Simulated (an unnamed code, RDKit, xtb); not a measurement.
# Isomers of C4H8BGa, a sample narrowed down, part 2 of 3

Which of a sample of isomers of C4H8BGa is the most stable in the gas at 298.15 K, and what are its properties? The sample is small against all isomers, and the most stable one of this formula need not be in it.

xtb, the unnamed code and PySCF; isolated molecules. Earlier steps stand in the parts before.

### Step 5. Relaxing the best candidates

3 candidates are relaxed at PBE-D3(BJ)/def2-SVP (chosen among the lowest in one piece, one conformer a pattern). The first, c836d:

The input, input.yaml:

```yaml
crystal:
  periodic: [false, false, false]
  atoms:
    - {symbol: C, position_ang: [-0.231371, -0.748128, -1.293223]}
    - {symbol: C, position_ang: [-0.107389, 2.037710, 1.031293]}
    - {symbol: C, position_ang: [-2.829887, 1.537098, -1.045595]}
    - {symbol: C, position_ang: [-3.920700, 1.885140, -1.432432]}
    - {symbol: B, position_ang: [-0.943377, -1.861766, -0.520037]}
    - {symbol: Ga, position_ang: [-1.051776, 0.939427, -0.408167]}
    - {symbol: H, position_ang: [-0.491837, -2.261222, 0.489288]}
    - {symbol: H, position_ang: [-1.975642, -2.278860, -0.892299]}
    - {symbol: H, position_ang: [-0.462566, -0.662397, -2.359274]}
    - {symbol: H, position_ang: [0.845857, -0.638935, -1.129559]}
    - {symbol: H, position_ang: [-0.687734, 2.922572, 1.303124]}
    - {symbol: H, position_ang: [0.877993, 2.363822, 0.687137]}
    - {symbol: H, position_ang: [0.042150, 1.433721, 1.930489]}
    - {symbol: H, position_ang: [-4.873993, 2.193747, -1.765611]}
basis:
  gaussian:
    orbitals: def2-SVP
hamiltonian:
  xc: {name: PBE}
  dispersion: d3bj
scf:
  lower_state_search: "off"
relax:
  f_tol: 0.006
```

The run is started by

```console
dft run input.yaml --threads 2 --pin off --max-ram 5220MiB --events-out events.jsonl --progress --plain --runs-dir runs
```

The log of the run:

```text
Warning: RAYON_NUM_THREADS=2 ignored (pool sized by the plan → 2); use --threads N
The last accepted step is kept in runs//last_step.txt (removed where the run ends without a failure and the disk answers)
Functional definition: PBE
  name "PBE"
  parameter kappa = 0.804
  parameter beta = 0.06672455060314922
  exchange = pbe_x(kappa = kappa, mu = beta*pi^2/3)
  correlation = pbe_c(beta = beta)
these checks for a lower state are left out or cut short: stability, starts, cluster_reference, orbital_swaps, neighbouring_geometries, increment
1605 factors; their error is unknown
mean field evaluation 1: about -57284.1915 eV, gradient 9.2e1 eV
mean field evaluation 2: about -57244.5251 eV, gradient 1.5e2 eV
mean field evaluation 4: about -57303.5004 eV, gradient 2.5e1 eV
mean field evaluation 8: about -57305.0556 eV, gradient 4.0e-1 eV
mean field evaluation 16: about -57304.9998 eV, gradient 4.8e-4 eV
mean field -57304.99982174 eV, -2105.9199007250 hartree, gradient 1.3e-6 eV, S^2 0.000000; 0 other end points of the search recorded, 0 dependent functions left out
the calculation of the forces begins
reference -57304.99986700 eV, -2105.9199023884 hartree; 34, 34 occupied and 108, 108 virtual orbitals, 1605 factors
relax step   1: F+E_penalty+E_count = -57305.27179872 eV  Δ(F+E_penalty+E_count) = +0.000e0 eV  max|allowed force component| = 2.888e0 eV/Å  Δτ_max = 0.0000 Å  (21 SCF iters, accepted)
these checks for a lower state are left out or cut short: stability, starts, cluster_reference, orbital_swaps, neighbouring_geometries, increment
1605 factors; their error is unknown
mean field -57305.18837506 eV, -2105.9268299317 hartree, gradient 1.9e-6 eV, S^2 0.000000; 0 other end points of the search recorded, 0 dependent functions left out
the calculation of the forces begins
reference -57305.18842016 eV, -2105.9268315892 hartree; 34, 34 occupied and 108, 108 virtual orbitals, 1605 factors
relax step   2: F+E_penalty+E_count = -57305.46587455 eV  Δ(F+E_penalty+E_count) = -1.941e-1 eV  max|allowed force component| = 4.105e-1 eV/Å  Δτ_max = 0.1269 Å  (20 SCF iters, accepted)
these checks for a lower state are left out or cut short: stability, starts, cluster_reference, orbital_swaps, neighbouring_geometries, increment
1605 factors; their error is unknown
mean field evaluation 32: about -57305.2486 eV, gradient 3.1e0 eV
mean field -57305.20142908 eV, -2105.9273096579 hartree, gradient 9.6e-7 eV, S^2 0.000000; 0 other end points of the search recorded, 0 dependent functions left out
the calculation of the forces begins
reference -57305.20147410 eV, -2105.9273113126 hartree; 34, 34 occupied and 108, 108 virtual orbitals, 1605 factors
relax step   3: F+E_penalty+E_count = -57305.48114308 eV  Δ(F+E_penalty+E_count) = -1.527e-2 eV  max|allowed force component| = 1.221e-1 eV/Å  Δτ_max = 0.0372 Å  (22 SCF iters, accepted)
[... from here on, the SCF cycles and remarks between the steps are left out ...]
relax step   4: F+E_penalty+E_count = -57305.48237957 eV  Δ(F+E_penalty+E_count) = -1.236e-3 eV  max|allowed force component| = 8.438e-2 eV/Å  Δτ_max = 0.0188 Å  (22 SCF iters, accepted)
relax step   5: F+E_penalty+E_count = -57305.48339423 eV  Δ(F+E_penalty+E_count) = -1.015e-3 eV  max|allowed force component| = 1.795e-2 eV/Å  Δτ_max = 0.0125 Å  (23 SCF iters, accepted)
relax step   6: F+E_penalty+E_count = -57305.48353684 eV  Δ(F+E_penalty+E_count) = -1.426e-4 eV  max|allowed force component| = 1.450e-2 eV/Å  Δτ_max = 0.0069 Å  (23 SCF iters, accepted)
relax step   7: F+E_penalty+E_count = -57305.48363110 eV  Δ(F+E_penalty+E_count) = -9.426e-5 eV  max|allowed force component| = 9.953e-3 eV/Å  Δτ_max = 0.0083 Å  (23 SCF iters, accepted)
relax step   8: F+E_penalty+E_count = -57305.48358165 eV  Δ(F+E_penalty+E_count) = +4.945e-5 eV  max|allowed force component| = 1.685e-2 eV/Å  Δτ_max = 0.0063 Å  (14 SCF iters, rejected (line search))
relax step   9: F+E_penalty+E_count = -57305.48367286 eV  Δ(F+E_penalty+E_count) = -4.176e-5 eV  max|allowed force component| = 6.330e-3 eV/Å  Δτ_max = 0.0031 Å  (14 SCF iters, accepted)
relax step  10: F+E_penalty+E_count = -57305.48375429 eV  Δ(F+E_penalty+E_count) = -8.143e-5 eV  max|allowed force component| = 8.478e-3 eV/Å  Δτ_max = 0.0122 Å  (23 SCF iters, accepted)
relax step  11: F+E_penalty+E_count = -57305.48387291 eV  Δ(F+E_penalty+E_count) = -1.186e-4 eV  max|allowed force component| = 1.182e-2 eV/Å  Δτ_max = 0.0221 Å  (22 SCF iters, accepted)
relax step  12: F+E_penalty+E_count = -57305.48385062 eV  Δ(F+E_penalty+E_count) = +2.229e-5 eV  max|allowed force component| = 4.393e-2 eV/Å  Δτ_max = 0.0731 Å  (21 SCF iters, rejected (line search))
relax step  13: F+E_penalty+E_count = -57305.48403317 eV  Δ(F+E_penalty+E_count) = -1.603e-4 eV  max|allowed force component| = 2.862e-2 eV/Å  Δτ_max = 0.0361 Å  (22 SCF iters, accepted)
relax step  14: F+E_penalty+E_count = -57305.48402115 eV  Δ(F+E_penalty+E_count) = +1.202e-5 eV  max|allowed force component| = 7.259e-2 eV/Å  Δτ_max = 0.0968 Å  (21 SCF iters, rejected (line search))
relax step  15: F+E_penalty+E_count = -57305.48432559 eV  Δ(F+E_penalty+E_count) = -2.924e-4 eV  max|allowed force component| = 2.292e-2 eV/Å  Δτ_max = 0.0473 Å  (21 SCF iters, accepted)
relax step  16: F+E_penalty+E_count = -57305.48446515 eV  Δ(F+E_penalty+E_count) = -1.396e-4 eV  max|allowed force component| = 3.718e-2 eV/Å  Δτ_max = 0.0483 Å  (21 SCF iters, accepted)
relax step  17: F+E_penalty+E_count = -57305.48456025 eV  Δ(F+E_penalty+E_count) = -9.510e-5 eV  max|allowed force component| = 3.199e-2 eV/Å  Δτ_max = 0.0060 Å  (23 SCF iters, accepted)
relax step  18: F+E_penalty+E_count = -57305.48473485 eV  Δ(F+E_penalty+E_count) = -1.746e-4 eV  max|allowed force component| = 2.397e-2 eV/Å  Δτ_max = 0.0209 Å  (22 SCF iters, accepted)
relax step  19: F+E_penalty+E_count = -57305.48490534 eV  Δ(F+E_penalty+E_count) = -1.705e-4 eV  max|allowed force component| = 3.307e-2 eV/Å  Δτ_max = 0.0484 Å  (21 SCF iters, accepted)
relax step  20: F+E_penalty+E_count = -57305.48499437 eV  Δ(F+E_penalty+E_count) = -8.903e-5 eV  max|allowed force component| = 3.667e-2 eV/Å  Δτ_max = 0.0710 Å  (21 SCF iters, accepted)
relax step  21: F+E_penalty+E_count = -57305.48510889 eV  Δ(F+E_penalty+E_count) = -1.145e-4 eV  max|allowed force component| = 1.985e-2 eV/Å  Δτ_max = 0.0120 Å  (23 SCF iters, accepted)
relax step  22: F+E_penalty+E_count = -57305.48521074 eV  Δ(F+E_penalty+E_count) = -1.019e-4 eV  max|allowed force component| = 8.428e-3 eV/Å  Δτ_max = 0.0199 Å  (22 SCF iters, accepted)
relax step  23: F+E_penalty+E_count = -57305.48534062 eV  Δ(F+E_penalty+E_count) = -1.299e-4 eV  max|allowed force component| = 1.858e-2 eV/Å  Δτ_max = 0.0464 Å  (21 SCF iters, accepted)
relax step  24: F+E_penalty+E_count = -57305.47666072 eV  Δ(F+E_penalty+E_count) = +8.680e-3 eV  max|allowed force component| = 3.748e-1 eV/Å  Δτ_max = 0.1991 Å  (19 SCF iters, rejected (line search))
relax step  25: F+E_penalty+E_count = -57305.48485709 eV  Δ(F+E_penalty+E_count) = +4.835e-4 eV  max|allowed force component| = 6.835e-2 eV/Å  Δτ_max = 0.0093 Å  (23 SCF iters, rejected (line search))
relax step  26: F+E_penalty+E_count = -57305.48537139 eV  Δ(F+E_penalty+E_count) = -3.078e-5 eV  max|allowed force component| = 4.765e-3 eV/Å  Δτ_max = 0.0045 Å  (14 SCF iters, accepted)
relax step  27: F+E_penalty+E_count = -57305.48541742 eV  Δ(F+E_penalty+E_count) = -4.602e-5 eV  max|allowed force component| = 6.789e-3 eV/Å  Δτ_max = 0.0153 Å  (22 SCF iters, accepted)
relax step  28: F+E_penalty+E_count = -57305.48380389 eV  Δ(F+E_penalty+E_count) = +1.614e-3 eV  max|allowed force component| = 1.909e-1 eV/Å  Δτ_max = 0.1463 Å  (20 SCF iters, rejected (line search))
relax step  29: F+E_penalty+E_count = -57305.48547957 eV  Δ(F+E_penalty+E_count) = -6.216e-5 eV  max|allowed force component| = 9.779e-3 eV/Å  Δτ_max = 0.0203 Å  (22 SCF iters, accepted)
relax step  30: F+E_penalty+E_count = -57305.48554387 eV  Δ(F+E_penalty+E_count) = -6.430e-5 eV  max|allowed force component| = 7.225e-3 eV/Å  Δτ_max = 0.0200 Å  (22 SCF iters, accepted)
relax step  31: F+E_penalty+E_count = -57305.48560786 eV  Δ(F+E_penalty+E_count) = -6.399e-5 eV  max|allowed force component| = 9.022e-3 eV/Å  Δτ_max = 0.0206 Å  (22 SCF iters, accepted)
relax step  32: F+E_penalty+E_count = -57305.48124068 eV  Δ(F+E_penalty+E_count) = +4.367e-3 eV  max|allowed force component| = 3.122e-1 eV/Å  Δτ_max = 0.1646 Å  (20 SCF iters, rejected (line search))
relax step  33: F+E_penalty+E_count = -57305.48538308 eV  Δ(F+E_penalty+E_count) = +2.248e-4 eV  max|allowed force component| = 4.369e-2 eV/Å  Δτ_max = 0.0080 Å  (23 SCF iters, rejected (line search))
relax step  34: F+E_penalty+E_count = -57305.48562585 eV  Δ(F+E_penalty+E_count) = -1.799e-5 eV  max|allowed force component| = 4.851e-3 eV/Å  Δτ_max = 0.0039 Å  (14 SCF iters, accepted)
relax step  35: F+E_penalty+E_count = -57305.48566939 eV  Δ(F+E_penalty+E_count) = -4.354e-5 eV  max|allowed force component| = 2.487e-2 eV/Å  Δτ_max = 0.0220 Å  (22 SCF iters, accepted)
relax step  36: F+E_penalty+E_count = -57305.48474874 eV  Δ(F+E_penalty+E_count) = +9.207e-4 eV  max|allowed force component| = 1.683e-1 eV/Å  Δτ_max = 0.1242 Å  (18 SCF iters, rejected (line search))
relax step  37: F+E_penalty+E_count = -57305.48575719 eV  Δ(F+E_penalty+E_count) = -8.780e-5 eV  max|allowed force component| = 1.287e-2 eV/Å  Δτ_max = 0.0221 Å  (22 SCF iters, accepted)
relax step  38: F+E_penalty+E_count = -57305.48589556 eV  Δ(F+E_penalty+E_count) = -1.384e-4 eV  max|allowed force component| = 2.521e-2 eV/Å  Δτ_max = 0.0557 Å  (21 SCF iters, accepted)
relax step  39: F+E_penalty+E_count = -57305.48596845 eV  Δ(F+E_penalty+E_count) = -7.290e-5 eV  max|allowed force component| = 3.426e-2 eV/Å  Δτ_max = 0.0192 Å  (22 SCF iters, accepted)
relax step  40: F+E_penalty+E_count = -57305.48604399 eV  Δ(F+E_penalty+E_count) = -7.554e-5 eV  max|allowed force component| = 2.204e-2 eV/Å  Δτ_max = 0.0121 Å  (23 SCF iters, accepted)
relax step  41: F+E_penalty+E_count = -57305.48609969 eV  Δ(F+E_penalty+E_count) = -5.570e-5 eV  max|allowed force component| = 3.152e-2 eV/Å  Δτ_max = 0.0300 Å  (22 SCF iters, accepted)
relax step  42: F+E_penalty+E_count = -57305.48616983 eV  Δ(F+E_penalty+E_count) = -7.014e-5 eV  max|allowed force component| = 3.497e-2 eV/Å  Δτ_max = 0.0219 Å  (22 SCF iters, accepted)
relax step  43: F+E_penalty+E_count = -57305.48626988 eV  Δ(F+E_penalty+E_count) = -1.000e-4 eV  max|allowed force component| = 3.432e-2 eV/Å  Δτ_max = 0.0253 Å  (22 SCF iters, accepted)
relax step  44: F+E_penalty+E_count = -57305.48638558 eV  Δ(F+E_penalty+E_count) = -1.157e-4 eV  max|allowed force component| = 3.436e-2 eV/Å  Δτ_max = 0.0342 Å  (22 SCF iters, accepted)
relax step  45: F+E_penalty+E_count = -57305.48648893 eV  Δ(F+E_penalty+E_count) = -1.034e-4 eV  max|allowed force component| = 2.489e-2 eV/Å  Δτ_max = 0.0268 Å  (22 SCF iters, accepted)
relax step  46: F+E_penalty+E_count = -57305.48643284 eV  Δ(F+E_penalty+E_count) = +5.609e-5 eV  max|allowed force component| = 5.735e-2 eV/Å  Δτ_max = 0.0640 Å  (20 SCF iters, rejected (line search))
relax step  47: F+E_penalty+E_count = -57305.48643718 eV  Δ(F+E_penalty+E_count) = +5.175e-5 eV  max|allowed force component| = 5.560e-2 eV/Å  Δτ_max = 0.0312 Å  (22 SCF iters, rejected (line search))
relax step  48: F+E_penalty+E_count = -57305.48656206 eV  Δ(F+E_penalty+E_count) = -7.313e-5 eV  max|allowed force component| = 4.621e-3 eV/Å  Δτ_max = 0.0152 Å  (23 SCF iters, accepted)
relax step  49: F+E_penalty+E_count = -57305.48664291 eV  Δ(F+E_penalty+E_count) = -8.085e-5 eV  max|allowed force component| = 1.270e-2 eV/Å  Δτ_max = 0.0393 Å  (22 SCF iters, accepted)
relax step  50: F+E_penalty+E_count = -57305.48663531 eV  Δ(F+E_penalty+E_count) = +7.602e-6 eV  max|allowed force component| = 4.079e-2 eV/Å  Δτ_max = 0.0412 Å  (21 SCF iters, rejected (line search))
relax step  51: F+E_penalty+E_count = -57305.48669071 eV  Δ(F+E_penalty+E_count) = -4.780e-5 eV  max|allowed force component| = 7.454e-3 eV/Å  Δτ_max = 0.0200 Å  (22 SCF iters, accepted)
relax step  52: F+E_penalty+E_count = -57305.48657183 eV  Δ(F+E_penalty+E_count) = +1.189e-4 eV  max|allowed force component| = 6.041e-2 eV/Å  Δτ_max = 0.0690 Å  (21 SCF iters, rejected (line search))
relax step  53: F+E_penalty+E_count = -57305.48673659 eV  Δ(F+E_penalty+E_count) = -4.588e-5 eV  max|allowed force component| = 6.032e-3 eV/Å  Δτ_max = 0.0268 Å  (22 SCF iters, accepted)
relax step  54: F+E_penalty+E_count = -57305.48671162 eV  Δ(F+E_penalty+E_count) = +2.497e-5 eV  max|allowed force component| = 2.518e-2 eV/Å  Δτ_max = 0.0369 Å  (22 SCF iters, rejected (line search))
these checks for a lower state are left out or cut short: stability, starts, cluster_reference, orbital_swaps, neighbouring_geometries, increment
1605 factors; their error is unknown
mean field -57305.20653632 eV, -2105.9274973457 hartree, gradient 1.0e-6 eV, S^2 0.000000; 0 other end points of the search recorded, 0 dependent functions left out
the calculation of the forces begins
reference -57305.20658206 eV, -2105.9274990267 hartree; 34, 34 occupied and 108, 108 virtual orbitals, 1605 factors
relax step  55: F+E_penalty+E_count = -57305.48677016 eV  Δ(F+E_penalty+E_count) = -3.357e-5 eV  max|allowed force component| = 2.856e-3 eV/Å  Δτ_max = 0.0176 Å  (22 SCF iters, accepted)
Total energy: -57305.48681590 eV, -2105.9377974302 hartree
Atom 0 at    -0.333961    -0.660842    -1.407205 Å, force    -0.000000    -0.000713     0.000466 eV/Å
Atom 1 at    -0.185308     1.835205     1.049518 Å, force    -0.000480    -0.002854     0.002098 eV/Å
Atom 2 at    -2.811817     1.559671    -1.087719 Å, force    -0.001264    -0.002146     0.000970 eV/Å
Atom 3 at    -3.893479     1.962796    -1.519809 Å, force     0.000932     0.002856    -0.000659 eV/Å
Atom 4 at    -0.703256    -1.747320    -0.406313 Å, force     0.000237    -0.000159    -0.000601 eV/Å
Atom 5 at    -1.116018     0.930408    -0.425448 Å, force     0.000959     0.001389    -0.000884 eV/Å
Atom 6 at     0.019020    -1.983040     0.550443 Å, force     0.000135     0.000274    -0.000075 eV/Å
Atom 7 at    -1.773103    -2.330105    -0.480118 Å, force     0.000092    -0.000070     0.000214 eV/Å
Atom 8 at    -0.858252    -0.642861    -2.381665 Å, force    -0.000250     0.000152    -0.000237 eV/Å
Atom 9 at     0.735796    -0.373529    -1.471588 Å, force    -0.000255     0.000070     0.000100 eV/Å
Atom 10 at    -0.394681     2.922237     1.058067 Å, force     0.000393     0.000407     0.000034 eV/Å
Atom 11 at     0.907804     1.664261     1.008597 Å, force    -0.001033     0.000083     0.000321 eV/Å
Atom 12 at    -0.557695     1.409734     2.006001 Å, force     0.000580     0.002008    -0.002045 eV/Å
Atom 13 at    -4.845320     2.315314    -1.897627 Å, force    -0.000046    -0.001297     0.000298 eV/Å
Dipole moment:     0.063769     0.364207    -0.051012 e Å
Checks for a lower state left out: stability, starts, cluster_reference, orbital_swaps, neighbouring_geometries, increment
```

It took 69 s on 2 threads of Intel Xeon 6975P-C (Granite Rapids), shared host.

Energy change by step (eV): 0.0000, -0.1941, -0.2093, -0.2106, -0.2116, -0.2117, -0.2118, -0.2118, -0.2119, -0.2120, -0.2121, -0.2121, -0.2122, -0.2122, -0.2125, -0.2127, -0.2128, -0.2129, -0.2131, -0.2132, -0.2133, -0.2134, -0.2135, -0.2049, -0.2131, -0.2136, -0.2136, -0.2120, -0.2137, -0.2137.

After the run. Bond lengths: C3–C4 1.233 Å, C1–B5 1.523 Å, C1–Ga6 2.027 Å, C2–Ga6 1.965 Å, C3–Ga6 1.926 Å, B5–H7 1.222 Å, B5–H8 1.221 Å, C1–H9 1.107 Å, C1–H10 1.110 Å, C2–H11 1.107 Å, C2–H12 1.107 Å, C2–H13 1.111 Å, C4–H14 1.083 Å. Some angles: C4–C3–Ga6 179.6°, B5–C1–Ga6 98.5°, C1–Ga6–C2 122.8°, C1–Ga6–C3 115.4°, C2–Ga6–C3 121.6°, C3–C4–H14 179.8°, C1–B5–H7 120.6°, C1–B5–H8 120.9°, B5–C1–H9 118.4°, B5–C1–H10 117.2°.

### Step 6. Ranking at PBE-D3(BJ)/def2-SVP

| label | spin | r2SCAN-D4/def2-SVP (kcal/mol) | PBE-D3(BJ)/def2-SVP, relaxed (kcal/mol) | time | note |
| --- | --- | --- | --- | --- | --- |
| c836d | singlet | 0.0 | 0.0 | 69 s |  |
| c615a | singlet | 12.7 | 10.4 | 34 s |  |
| c278b | singlet | 25.1 | 14.5 | 2.3 min | rearranged to [BH2][Ga]([CH3])[CH][C][CH2] ‡ |

‡ marks the bonded skeleton alone, with all bonds drawn single: no Lewis structure was assigned that passes a check against the bond lengths.

c836d: Bond lengths: C3–C4 1.233 Å, C1–B5 1.523 Å, C1–Ga6 2.027 Å, C2–Ga6 1.965 Å, C3–Ga6 1.926 Å, B5–H7 1.222 Å, B5–H8 1.221 Å, C1–H9 1.107 Å, C1–H10 1.110 Å, C2–H11 1.107 Å, C2–H12 1.107 Å, C2–H13 1.111 Å, C4–H14 1.083 Å. Some angles: C4–C3–Ga6 179.6°, B5–C1–Ga6 98.5°, C1–Ga6–C2 122.8°, C1–Ga6–C3 115.4°, C2–Ga6–C3 121.6°, C3–C4–H14 179.8°, C1–B5–H7 120.6°, C1–B5–H8 120.9°, B5–C1–H9 118.4°, B5–C1–H10 117.2°.

c615a: Bond lengths: C2–C3 1.445 Å, C3–C4 1.226 Å, C1–B5 1.524 Å, C1–Ga6 2.015 Å, C2–Ga6 2.009 Å, B5–H7 1.221 Å, B5–H8 1.221 Å, C1–H9 1.111 Å, C1–H10 1.109 Å, Ga6–H11 1.581 Å, C2–H12 1.113 Å, C2–H13 1.114 Å, C4–H14 1.080 Å. Some angles: C2–C3–C4 176.8°, C3–C2–Ga6 112.9°, B5–C1–Ga6 100.3°, C1–Ga6–C2 116.5°, C3–C2–H12 112.2°, C3–C2–H13 111.9°, Ga6–C2–H12 107.5°, Ga6–C2–H13 106.0°, C3–C4–H14 178.3°, C1–B5–H7 120.6°.

c278b: Bond lengths: C2–C3 1.321 Å, C3–C4 1.317 Å, C1–Ga6 1.985 Å, C4–Ga6 1.990 Å, B5–Ga6 2.069 Å, B5–H7 1.220 Å, B5–H8 1.220 Å, C1–H9 1.108 Å, C1–H10 1.109 Å, C1–H11 1.109 Å, C2–H12 1.103 Å, C2–H13 1.103 Å, C4–H14 1.105 Å. Some angles: C2–C3–C4 176.4°, C3–C4–Ga6 117.5°, C1–Ga6–C4 113.0°, C1–Ga6–B5 126.8°, C4–Ga6–B5 120.2°, C3–C2–H12 121.2°, C3–C2–H13 121.2°, C3–C4–H14 119.9°, Ga6–C4–H14 122.6°, Ga6–C1–H9 110.3°.

### Step 7. Are they minima? Harmonic frequencies

The lowest few in one piece go on as finalists. In this search the thermal terms come from GFN2-xTB at its own nearest minimum. The first, c836d:

The input, start.xyz:

```xyz
14
c836d
C     -0.333961    -0.660842    -1.407205
C     -0.185308     1.835205     1.049518
C     -2.811817     1.559671    -1.087719
C     -3.893479     1.962796    -1.519809
B     -0.703256    -1.747320    -0.406313
Ga    -1.116018     0.930408    -0.425448
H      0.019020    -1.983040     0.550443
H     -1.773103    -2.330105    -0.480118
H     -0.858252    -0.642861    -2.381665
H      0.735796    -0.373529    -1.471588
H     -0.394681     2.922237     1.058067
H      0.907804     1.664261     1.008597
H     -0.557695     1.409734     2.006001
H     -4.845320     2.315314    -1.897627
```

The run is started by

```console
xtb start.xyz --gfn 2 --ohess tight
```

The log of the run, shortened:

```text
[...]
         ::                     SUMMARY                     ::
         :::::::::::::::::::::::::::::::::::::::::::::::::::::
         :: total energy             -14.942265214568 Eh    ::
         :: gradient norm              0.000334513752 Eh/a0 ::
         :: HOMO-LUMO gap              4.008975251226 eV    ::
         ::.................................................::
         :: SCC energy               -15.204985534785 Eh    ::
         :: -> isotropic ES            0.034877216130 Eh    ::
         :: -> anisotropic ES          0.004357800371 Eh    ::
         :: -> anisotropic XC          0.011381545191 Eh    ::
         :: -> dispersion             -0.007879467223 Eh    ::
         :: repulsion energy           0.262720320217 Eh    ::
         :: add. restraining           0.000000000000 Eh    ::
         :: total charge               0.000000000000 e     ::
         :::::::::::::::::::::::::::::::::::::::::::::::::::::
[...]
          | TOTAL ENERGY              -14.942265214556 Eh   |
          | TOTAL ENTHALPY            -14.833859674890 Eh   |
          | TOTAL FREE ENERGY         -14.882589362303 Eh   |
          | GRADIENT NORM               0.000334515608 Eh/α |
[...]
```

### Step 8. Zero-point energy and free-energy terms

As xtb prints them, at 298.15 K, with its own treatment of low modes:

| label | SMILES | spin | lowest mode (cm⁻¹) | zero-point (kcal/mol) | G − E (kcal/mol) |
| --- | --- | --- | --- | --- | --- |
| c836d | B[CH2][Ga]([CH3])[C]#C | singlet | 29 | 60.6 | 37.4 |
| c615a | B[CH2][GaH][CH2]C#C | singlet | 22 | 58.7 | 36.4 |
| c278b | [BH2][Ga]([CH3])[CH][C][CH2] ‡ | singlet | 26i | 59.8 | 37.3 |

‡ marks the bonded skeleton alone, with all bonds drawn single: no Lewis structure was assigned that passes a check against the bond lengths.

c278b keeps an imaginary mode, a small one that points to a nearly free motion; the harmonic terms are rough for it.

(Continued in part 3 of 3.)
